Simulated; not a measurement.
# SiF2 (SMILES F[Si]F): B3LYP/STO-3G

What is the electronic atomisation energy of SiF2 at B3LYP/STO-3G? 

Program for the calculation: unnamed code.

36 further runs of the same task are left out: 4 that didn't finish, 32 set aside as unsound or not needed.

## (1) Starting point

SiF2 has 3 atoms, charge 0, and is taken as a singlet. SMILES: `F[Si]F`. Geometry: relaxed at GFN2-xTB.

Bond lengths: Si1–F2 1.617 Å, Si1–F3 1.616 Å. Angles: F2–Si1–F3 92.6°.

## (2) A single-point energy at B3LYP/STO-3G

File job.yaml:

```yaml
basis:
  gaussian:
    orbitals: STO-3G
crystal:
  periodic: [false, false, false]
  atoms:
    - symbol: Si
      position_ang: [0.004220, -0.007680, -0.744810]
    - symbol: F
      position_ang: [1.165930, -0.017340, 0.380560]
    - symbol: F
      position_ang: [-1.170150, 0.025020, 0.364240]
accuracy: high
hamiltonian:
  xc: {name: B3LYP}
```

Run with:

```bash
$ dft run job.yaml --threads 1 --pin off --max-ram 2610MiB --events-out events.jsonl --progress --plain --runs-dir runs
```

The log of the run:

```text
Warning: RAYON_NUM_THREADS=1 ignored (pool sized by the plan → 1); use --threads N
Functional definition: B3LYP
  name "B3LYP"
  parameter a0 = 0.2
  parameter ax = 0.72
  parameter ac = 0.81
  exchange = (1 - a0 - ax)*slater_x + ax*b88_x + a0*exact_x
  correlation = (1 - ac)*vwn_rpa_c + ac*lyp_c
336 factors; integrals over basis functions are off by at most 3.3e-8 eV
mean field evaluation 1: about -13138.9368 eV, gradient 2.0e1 eV
mean field evaluation 2: about -13135.8231 eV, gradient 3.9e1 eV
mean field evaluation 4: about -13140.7620 eV, gradient 2.8e-1 eV
mean field evaluation 8: about -13140.7651 eV, gradient 3.5e-3 eV
mean field evaluation 16: about -13140.7651 eV, gradient 1.1e-8 eV
mean field -13140.76512937 eV, -482.9142113740 hartree, gradient 1.1e-8 eV, S^2 0.000000; 0 other end points of the search recorded, 0 dependent functions left out
reference -13140.76514900 eV, -482.9142120951 hartree; 16, 16 occupied and 3, 3 virtual orbitals, 336 factors
Total energy: -13140.76514900 eV, -482.9142120951 hartree
```

Wall time 0.91 s (1 thread of Arm Neoverse V1, shared host); peak memory 0.089 GiB.

## (3) The F atom, same level

File run.yaml:

```yaml
crystal:
  periodic: [false, false, false]
  atoms:
    - symbol: F
      position_ang: [0.000000, 0.000000, 0.000000]
basis:
  gaussian: {orbitals: STO-3G}
magnetization: {spin_polarized: true, initial_magnetization: 1}
hamiltonian: {xc: {name: B3LYP}}
accuracy: high
```

Run the same way, it converges to -98.26898 Eh (log not shown).

## (4) The Si atom at the same level

File in.yaml:

```yaml
basis:
  gaussian:
    orbitals: STO-3G
crystal:
  periodic: [false, false, false]
  atoms:
    - {symbol: Si, position_ang: [0.000000, 0.000000, 0.000000]}
magnetization:
  spin_polarized: true
  initial_magnetization: 2
hamiltonian:
  xc: {name: B3LYP}
accuracy: high
```

Run the same way, it converges to -285.94209 Eh (log not shown).

## (5) What came out

At B3LYP/STO-3G:

```
                     quantity          value
       molecule: total energy  -482.91421 Eh
         F atom: total energy   -98.26898 Eh
                 F atom: ⟨S²⟩          0.750
        Si atom: total energy  -285.94209 Eh
                Si atom: ⟨S²⟩          2.000
electronic atomisation energy      11.814 eV
```

**Reading.** Taking the molecule apart into free atoms costs 11.81 eV (272 kcal/mol), before zero-point energy and without spin-orbit coupling. In a minimal basis such a difference can be off by several eV, whatever the method.
